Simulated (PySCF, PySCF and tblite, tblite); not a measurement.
# C8H12B−: conformers and averaged spectra, part 3 of 4

PySCF and tblite. Atoms count from 0.

## 7. Shieldings, conformer 2: wB97X-D/pcSseg-1 in water

The job: settings as JSON, then the geometry in Å.

```
{"job": {"xc": "wB97X-D", "basis": "pcSseg-1", "solvent": "water", "kind": "nmr", "pop": false}, "charge": -1, "multiplicity": 1}
C     -1.689777     1.070560     1.749753
C     -1.503904     0.385620     0.631778
B     -0.093891    -0.153662     0.037237
C      0.888195     1.055662    -0.409744
C      0.657597     2.358273    -0.378039
C     -0.413960    -1.117473    -1.225143
C     -0.206032    -0.868870    -2.508482
C      0.707500    -0.980698     1.180326
C      1.469815    -2.048017     0.998962
H     -0.863975     1.341051     2.392740
H     -2.663759     1.412871     2.097655
H     -2.403080     0.169688     0.050245
H      1.866900     0.744369    -0.778597
H      1.380309     3.109180    -0.694784
H     -0.283172     2.756283    -0.024866
H     -0.885096    -2.074928    -0.990219
H     -0.470141    -1.555655    -3.312436
H      0.247814     0.055747    -2.837421
H      0.638250    -0.603222     2.201040
H      1.601078    -2.488207     0.019958
H      2.010409    -2.551627     1.799565
```

Output:

```text
coarse grid: 17216 points
cycle   1  E = -336.6438786650  dE =  1.087e+00  |g| = 5.276e-01  |ddm| = 4.067e+00
cycle   2  E = -336.6892677536  dE = -4.539e-02  |g| = 4.169e-01  |ddm| = 1.080e+00
cycle   3  E = -336.7354391658  dE = -4.617e-02  |g| = 7.129e-02  |ddm| = 4.686e-01
cycle   4  E = -336.7366107857  dE = -1.172e-03  |g| = 3.491e-02  |ddm| = 7.646e-02
cycle   5  E = -336.7369309630  dE = -3.202e-04  |g| = 2.714e-03  |ddm| = 3.729e-02
cycle   6  E = -336.7369357190  dE = -4.756e-06  |g| = 1.361e-03  |ddm| = 7.215e-03
final grid: 165336 points
cycle   7  E = -336.7955410424  dE = -2.413e-04  |g| = 4.465e-03  |ddm| = 5.225e-02
cycle   8  E = -336.7955456296  dE = -4.587e-06  |g| = 2.821e-03  |ddm| = 1.101e-02
cycle   9  E = -336.7955474919  dE = -1.862e-06  |g| = 8.164e-04  |ddm| = 2.979e-03
cycle  10  E = -336.7955476796  dE = -1.877e-07  |g| = 3.495e-04  |ddm| = 1.560e-03
cycle  11  E = -336.7955477120  dE = -3.246e-08  |g| = 4.889e-05  |ddm| = 3.976e-04
cycle  12  E = -336.7955477137  dE = -1.688e-09  |g| = 2.028e-05  |ddm| = 1.834e-04
cycle  13  E = -336.7955477139  dE = -1.826e-10  |g| = 7.463e-06  |ddm| = 4.098e-05
converged SCF energy = -336.7955477139

GIAO shielding tensors (ppm)
atom      isotropic    diamagn.    paramagn.     s11        s22        s33       span
  0 C       64.320     254.977    -190.657    -55.931     85.711    163.179    219.111
  1 C       14.366     258.571    -244.205   -131.604     10.855    163.847    295.450
  2 B      122.060     176.229     -54.169    119.587    123.062    123.532      3.946
  3 C       11.677     258.978    -247.301   -130.782      6.837    158.977    289.759
  4 C       68.133     255.033    -186.901    -47.992     88.408    163.982    211.975
  5 C        8.787     258.969    -250.182   -140.173     -0.835    167.369    307.542
  6 C       68.197     255.468    -187.270    -47.112     90.786    160.919    208.031
  7 C        8.125     259.503    -251.378   -137.532      4.772    157.134    294.667
  8 C       70.151     254.550    -184.399    -42.220     92.256    160.416    202.637
  9 H       26.491      33.931      -7.440     22.859     26.043     30.570      7.711
 10 H       25.946      29.826      -3.880     22.688     25.334     29.816      7.128
 11 H       25.094      33.189      -8.095     20.352     25.659     29.272      8.920
 12 H       25.233      34.376      -9.143     19.675     27.479     28.544      8.869
 13 H       26.320      30.268      -3.948     23.125     25.392     30.443      7.318
 14 H       26.505      34.054      -7.548     23.893     25.643     29.978      6.085
 15 H       24.662      33.412      -8.749     19.131     26.931     27.924      8.793
 16 H       26.323      29.811      -3.488     23.300     25.307     30.363      7.063
 17 H       26.836      33.911      -7.075     24.494     25.276     30.737      6.243
 18 H       24.833      34.086      -9.253     19.405     26.022     29.074      9.669
 19 H       26.822      33.432      -6.610     24.289     25.476     30.701      6.411
 20 H       26.418      29.674      -3.256     23.553     25.132     30.570      7.017
```

It took 39 s on 1 thread of Arm Neoverse V2, shared host; peak memory 1.2 GiB.

In short: HOMO -8.10 eV, LUMO 2.41 eV.

## 8. Single-point energy, conformer 2: PBE0/def2-SVP in water

The job, as its differences from that of step 7:

```diff
@@ -1,2 +1,2 @@
-{"job": {"xc": "wB97X-D", "basis": "pcSseg-1", "solvent": "water", "kind": "nmr", "pop": false}, "charge": -1, "multiplicity": 1}
+{"job": {"xc": "PBE0", "basis": "def2-SVP", "solvent": "water", "kind": "sp"}, "charge": -1, "multiplicity": 1}
 C     -1.689777     1.070560     1.749753
```

Output:

```text
coarse grid: 17216 points
cycle   1  E = -336.0909078729  dE =  7.316e-01  |g| = 6.417e-01  |ddm| = 4.738e+00
cycle   2  E = -336.0535571137  dE =  3.735e-02  |g| = 7.511e-01  |ddm| = 2.134e+00
cycle   3  E = -336.2179137591  dE = -1.644e-01  |g| = 1.644e-01  |ddm| = 1.257e+00
cycle   4  E = -336.2247446556  dE = -6.831e-03  |g| = 3.178e-02  |ddm| = 1.616e-01
cycle   5  E = -336.2250077059  dE = -2.631e-04  |g| = 3.788e-03  |ddm| = 3.523e-02
cycle   6  E = -336.2250113387  dE = -3.633e-06  |g| = 1.275e-03  |ddm| = 5.811e-03
final grid: 165336 points
cycle   7  E = -336.2782303817  dE = -5.116e-05  |g| = 8.605e-03  |ddm| = 5.711e-02
cycle   8  E = -336.2782300819  dE =  2.998e-07  |g| = 8.767e-03  |ddm| = 2.268e-02
cycle   9  E = -336.2782519017  dE = -2.182e-05  |g| = 1.421e-03  |ddm| = 1.180e-02
cycle  10  E = -336.2782524205  dE = -5.188e-07  |g| = 2.273e-04  |ddm| = 1.414e-03
cycle  11  E = -336.2782524328  dE = -1.227e-08  |g| = 7.993e-05  |ddm| = 3.670e-04
cycle  12  E = -336.2782524343  dE = -1.534e-09  |g| = 2.883e-05  |ddm| = 1.135e-04
cycle  13  E = -336.2782524345  dE = -2.123e-10  |g| = 5.876e-06  |ddm| = 4.105e-05
converged SCF energy = -336.2782524345
```

Wall time 13 s (1 thread of Arm Neoverse V2, shared host); peak memory 0.85 GiB.

Key values: HOMO -6.12 eV, LUMO 0.83 eV.

## 9. Shieldings, conformer 3: wB97X-D/pcSseg-1 in water

The job: settings as JSON, then the geometry in Å.

```
{"job": {"xc": "wB97X-D", "basis": "pcSseg-1", "solvent": "water", "kind": "nmr", "pop": false}, "charge": -1, "multiplicity": 1}
C     -0.274405    -2.124478    -1.031088
C     -0.389786    -0.810839    -1.147034
B      0.119707     0.314200    -0.101937
C     -0.759838     1.675226    -0.206753
C     -2.020824     1.789841    -0.593249
C      1.645143     0.645277    -0.549477
C      2.758706     0.144054    -0.038315
C      0.032810    -0.124021     1.452894
C     -0.882987    -0.894950     2.017927
H      0.149077    -2.576414    -0.146020
H     -0.591719    -2.830889    -1.797270
H     -0.819169    -0.446988    -2.082618
H     -0.269942     2.597832     0.114522
H     -2.569113     2.731258    -0.608668
H     -2.591308     0.931035    -0.917349
H      1.768391     1.328495    -1.393556
H      3.756725     0.379046    -0.406593
H      2.736197    -0.549110     0.790530
H      0.773606     0.313930     2.124754
H     -1.662419    -1.362488     1.434192
H     -0.917772    -1.113074     3.084637
```

Output:

```text
coarse grid: 17216 points
cycle   1  E = -336.6429076199  dE =  1.088e+00  |g| = 5.295e-01  |ddm| = 4.078e+00
cycle   2  E = -336.6889083560  dE = -4.600e-02  |g| = 4.150e-01  |ddm| = 1.065e+00
cycle   3  E = -336.7346131276  dE = -4.570e-02  |g| = 7.030e-02  |ddm| = 4.619e-01
cycle   4  E = -336.7357351004  dE = -1.122e-03  |g| = 3.528e-02  |ddm| = 7.525e-02
cycle   5  E = -336.7360597206  dE = -3.246e-04  |g| = 2.848e-03  |ddm| = 3.755e-02
cycle   6  E = -336.7360644695  dE = -4.749e-06  |g| = 1.566e-03  |ddm| = 6.999e-03
final grid: 165336 points
cycle   7  E = -336.7927224116  dE = -2.302e-04  |g| = 3.860e-03  |ddm| = 5.356e-02
cycle   8  E = -336.7927262043  dE = -3.793e-06  |g| = 2.141e-03  |ddm| = 1.011e-02
cycle   9  E = -336.7927271858  dE = -9.815e-07  |g| = 9.790e-04  |ddm| = 2.729e-03
cycle  10  E = -336.7927274447  dE = -2.589e-07  |g| = 2.312e-04  |ddm| = 1.365e-03
cycle  11  E = -336.7927274600  dE = -1.526e-08  |g| = 4.992e-05  |ddm| = 3.277e-04
cycle  12  E = -336.7927274615  dE = -1.471e-09  |g| = 2.254e-05  |ddm| = 1.646e-04
cycle  13  E = -336.7927274617  dE = -1.883e-10  |g| = 6.662e-06  |ddm| = 4.052e-05
converged SCF energy = -336.7927274617

GIAO shielding tensors (ppm)
atom      isotropic    diamagn.    paramagn.     s11        s22        s33       span
  0 C       65.810     255.787    -189.977    -52.972     87.417    162.985    215.957
  1 C       11.964     258.766    -246.802   -140.026      9.037    166.880    306.906
  2 B      121.982     175.975     -53.993    118.592    122.327    125.027      6.436
  3 C        7.258     258.952    -251.693   -150.163      4.002    167.936    318.099
  4 C       70.684     255.133    -184.449    -40.880     90.885    162.045    202.925
  5 C        7.262     258.975    -251.713   -150.163      4.025    167.925    318.088
  6 C       70.608     255.128    -184.521    -41.044     90.771    162.096    203.140
  7 C       12.037     258.756    -246.718   -139.841      9.126    166.826    306.667
  8 C       65.733     255.799    -190.067    -53.143     87.395    162.945    216.088
  9 H       26.513      34.516      -8.004     23.454     25.703     30.381      6.927
 10 H       26.182      30.299      -4.118     23.127     25.335     30.083      6.956
 11 H       24.580      33.928      -9.348     19.020     26.416     28.304      9.284
 12 H       24.688      32.688      -8.000     18.941     26.464     28.660      9.719
 13 H       26.411      29.418      -3.007     23.756     25.253     30.225      6.470
 14 H       26.746      34.032      -7.286     24.054     25.642     30.540      6.486
 15 H       24.686      32.690      -8.004     18.938     26.463     28.656      9.719
 16 H       26.410      29.419      -3.009     23.750     25.256     30.224      6.474
 17 H       26.740      34.029      -7.289     24.043     25.639     30.537      6.493
 18 H       24.581      33.929      -9.347     19.029     26.410     28.306      9.276
 19 H       26.514      34.524      -8.011     23.445     25.706     30.390      6.945
 20 H       26.176      30.300      -4.123     23.117     25.338     30.074      6.957
```

It took 39 s on 1 thread of Arm Neoverse V2, shared host; peak memory 1.2 GiB.

Key values: HOMO -7.99 eV, LUMO 2.27 eV.

## 10. Single-point energy, conformer 3: PBE0/def2-SVP in water

The job, as its differences from that of step 9:

```diff
@@ -1,2 +1,2 @@
-{"job": {"xc": "wB97X-D", "basis": "pcSseg-1", "solvent": "water", "kind": "nmr", "pop": false}, "charge": -1, "multiplicity": 1}
+{"job": {"xc": "PBE0", "basis": "def2-SVP", "solvent": "water", "kind": "sp"}, "charge": -1, "multiplicity": 1}
 C     -0.274405    -2.124478    -1.031088
```

Output:

```text
coarse grid: 17216 points
cycle   1  E = -336.0879439835  dE =  7.343e-01  |g| = 6.438e-01  |ddm| = 4.746e+00
cycle   2  E = -336.0526979344  dE =  3.525e-02  |g| = 7.482e-01  |ddm| = 2.086e+00
cycle   3  E = -336.2155000889  dE = -1.628e-01  |g| = 1.612e-01  |ddm| = 1.230e+00
cycle   4  E = -336.2220218555  dE = -6.522e-03  |g| = 3.304e-02  |ddm| = 1.609e-01
cycle   5  E = -336.2223025057  dE = -2.807e-04  |g| = 5.472e-03  |ddm| = 3.905e-02
cycle   6  E = -336.2223100553  dE = -7.550e-06  |g| = 1.813e-03  |ddm| = 7.998e-03
final grid: 165336 points
cycle   7  E = -336.2753269839  dE = -4.540e-05  |g| = 8.776e-03  |ddm| = 5.543e-02
cycle   8  E = -336.2753245935  dE =  2.390e-06  |g| = 9.370e-03  |ddm| = 2.327e-02
cycle   9  E = -336.2753490774  dE = -2.448e-05  |g| = 1.507e-03  |ddm| = 1.177e-02
cycle  10  E = -336.2753496557  dE = -5.784e-07  |g| = 2.199e-04  |ddm| = 1.441e-03
cycle  11  E = -336.2753496661  dE = -1.033e-08  |g| = 1.041e-04  |ddm| = 3.630e-04
cycle  12  E = -336.2753496688  dE = -2.777e-09  |g| = 2.955e-05  |ddm| = 1.460e-04
cycle  13  E = -336.2753496691  dE = -2.212e-10  |g| = 6.421e-06  |ddm| = 4.321e-05
converged SCF energy = -336.2753496691
```

It took 13 s on 1 thread of Arm Neoverse V2, shared host; peak memory 0.85 GiB.

This run: HOMO -6.03 eV, LUMO 0.69 eV.

## 11. Shieldings, conformer 4: wB97X-D/pcSseg-1 in water

The job: settings as JSON, then the geometry in Å.

```
{"job": {"xc": "wB97X-D", "basis": "pcSseg-1", "solvent": "water", "kind": "nmr", "pop": false}, "charge": -1, "multiplicity": 1}
C     -0.179142    -2.602557    -0.431997
C     -0.202733    -1.563490     0.388095
B     -0.003936    -0.002071     0.001285
C     -1.471464     0.503714    -0.466475
C     -2.457559     0.932726     0.305816
C      1.071845     0.231794    -1.188830
C      2.200686    -0.429720    -1.391628
C      0.582438     0.818601     1.270173
C      0.450491     2.112645     1.516858
H      0.042152    -2.484908    -1.483320
H     -0.369687    -3.628211    -0.118622
H     -0.441691    -1.779683     1.431690
H     -1.693996     0.428127    -1.533152
H     -3.441630     1.215192    -0.066249
H     -2.332769     1.033648     1.374661
H      0.875088     1.065258    -1.866757
H      2.908975    -0.193393    -2.184786
H      2.483467    -1.265631    -0.767606
H      1.204266     0.256670     1.970413
H     -0.141539     2.749780     0.875426
H      0.909525     2.619680     2.364554
```

Output:

```text
coarse grid: 17216 points
cycle   1  E = -336.6383589534  dE =  1.087e+00  |g| = 5.288e-01  |ddm| = 4.095e+00
cycle   2  E = -336.6848603981  dE = -4.650e-02  |g| = 4.113e-01  |ddm| = 1.039e+00
cycle   3  E = -336.7298779375  dE = -4.502e-02  |g| = 6.943e-02  |ddm| = 4.542e-01
cycle   4  E = -336.7309687775  dE = -1.091e-03  |g| = 3.531e-02  |ddm| = 7.515e-02
cycle   5  E = -336.7312931279  dE = -3.244e-04  |g| = 2.547e-03  |ddm| = 3.609e-02
cycle   6  E = -336.7312974397  dE = -4.312e-06  |g| = 1.235e-03  |ddm| = 6.600e-03
final grid: 165336 points
cycle   7  E = -336.7909384169  dE = -2.655e-04  |g| = 4.297e-03  |ddm| = 5.503e-02
cycle   8  E = -336.7909429491  dE = -4.532e-06  |g| = 2.687e-03  |ddm| = 1.081e-02
cycle   9  E = -336.7909445025  dE = -1.553e-06  |g| = 9.759e-04  |ddm| = 2.886e-03
cycle  10  E = -336.7909447710  dE = -2.685e-07  |g| = 3.071e-04  |ddm| = 1.519e-03
cycle  11  E = -336.7909447981  dE = -2.708e-08  |g| = 5.063e-05  |ddm| = 4.170e-04
cycle  12  E = -336.7909448001  dE = -1.974e-09  |g| = 1.531e-05  |ddm| = 2.011e-04
cycle  13  E = -336.7909448002  dE = -1.421e-10  |g| = 7.003e-06  |ddm| = 4.798e-05
converged SCF energy = -336.7909448002

GIAO shielding tensors (ppm)
atom      isotropic    diamagn.    paramagn.     s11        s22        s33       span
  0 C       68.280     254.964    -186.684    -46.052     88.496    162.396    208.449
  1 C       10.775     258.451    -247.676   -137.627      8.386    161.566    299.193
  2 B      122.227     176.597     -54.370    117.285    122.040    127.356     10.071
  3 C       10.628     258.453    -247.826   -137.805      8.307    161.380    299.185
  4 C       68.313     254.958    -186.645    -45.984     88.544    162.377    208.361
  5 C       10.581     258.451    -247.869   -138.164      8.106    161.802    299.966
  6 C       68.118     254.997    -186.879    -46.356     88.425    162.285    208.641
  7 C       10.680     258.442    -247.762   -138.092      8.186    161.947    300.039
  8 C       68.041     254.985    -186.944    -46.498     88.365    162.257    208.755
  9 H       26.720      33.728      -7.008     23.605     25.951     30.604      6.999
 10 H       26.343      29.834      -3.491     23.429     25.458     30.140      6.711
 11 H       24.847      33.682      -8.836     19.703     26.512     28.324      8.621
 12 H       24.846      33.696      -8.850     19.692     26.511     28.334      8.642
 13 H       26.342      29.832      -3.490     23.431     25.456     30.140      6.709
 14 H       26.726      33.718      -6.992     23.609     25.958     30.610      7.000
 15 H       24.816      33.715      -8.898     19.662     26.466     28.322      8.660
 16 H       26.330      29.854      -3.525     23.410     25.464     30.114      6.704
 17 H       26.735      33.728      -6.992     23.579     25.972     30.654      7.075
 18 H       24.817      33.700      -8.882     19.664     26.475     28.313      8.649
 19 H       26.734      33.736      -7.002     23.570     25.971     30.660      7.090
 20 H       26.331      29.854      -3.523     23.409     25.473     30.110      6.702
```

Run time: 38 s. Hardware: 1 thread of Arm Neoverse V2, shared host; peak memory 1.2 GiB.

Key values: HOMO -7.85 eV, LUMO 2.50 eV.

## 12. Single-point energy, conformer 4: PBE0/def2-SVP in water

The job, as its differences from that of step 11:

```diff
@@ -1,2 +1,2 @@
-{"job": {"xc": "wB97X-D", "basis": "pcSseg-1", "solvent": "water", "kind": "nmr", "pop": false}, "charge": -1, "multiplicity": 1}
+{"job": {"xc": "PBE0", "basis": "def2-SVP", "solvent": "water", "kind": "sp"}, "charge": -1, "multiplicity": 1}
 C     -0.179142    -2.602557    -0.431997
```

Output:

```text
coarse grid: 17216 points
cycle   1  E = -336.0854704631  dE =  7.332e-01  |g| = 6.447e-01  |ddm| = 4.773e+00
cycle   2  E = -336.0524989322  dE =  3.297e-02  |g| = 7.440e-01  |ddm| = 2.061e+00
cycle   3  E = -336.2133176434  dE = -1.608e-01  |g| = 1.605e-01  |ddm| = 1.229e+00
cycle   4  E = -336.2198105712  dE = -6.493e-03  |g| = 3.235e-02  |ddm| = 1.627e-01
cycle   5  E = -336.2200851245  dE = -2.746e-04  |g| = 2.935e-03  |ddm| = 3.729e-02
cycle   6  E = -336.2200874300  dE = -2.305e-06  |g| = 8.087e-04  |ddm| = 4.952e-03
final grid: 165336 points
cycle   7  E = -336.2734559743  dE = -4.777e-05  |g| = 8.507e-03  |ddm| = 5.438e-02
cycle   8  E = -336.2734567492  dE = -7.749e-07  |g| = 8.418e-03  |ddm| = 2.183e-02
cycle   9  E = -336.2734769863  dE = -2.024e-05  |g| = 1.212e-03  |ddm| = 1.118e-02
cycle  10  E = -336.2734773603  dE = -3.740e-07  |g| = 2.266e-04  |ddm| = 1.308e-03
cycle  11  E = -336.2734773742  dE = -1.392e-08  |g| = 2.789e-05  |ddm| = 3.292e-04
cycle  12  E = -336.2734773744  dE = -2.026e-10  |g| = 1.248e-05  |ddm| = 7.987e-05
converged SCF energy = -336.2734773744
```

Run time: 11 s. Hardware: 1 thread of Arm Neoverse V2, shared host; peak memory 0.82 GiB.

In short: HOMO -5.91 eV, LUMO 0.91 eV.

(Part 3 of 4 ends here.)
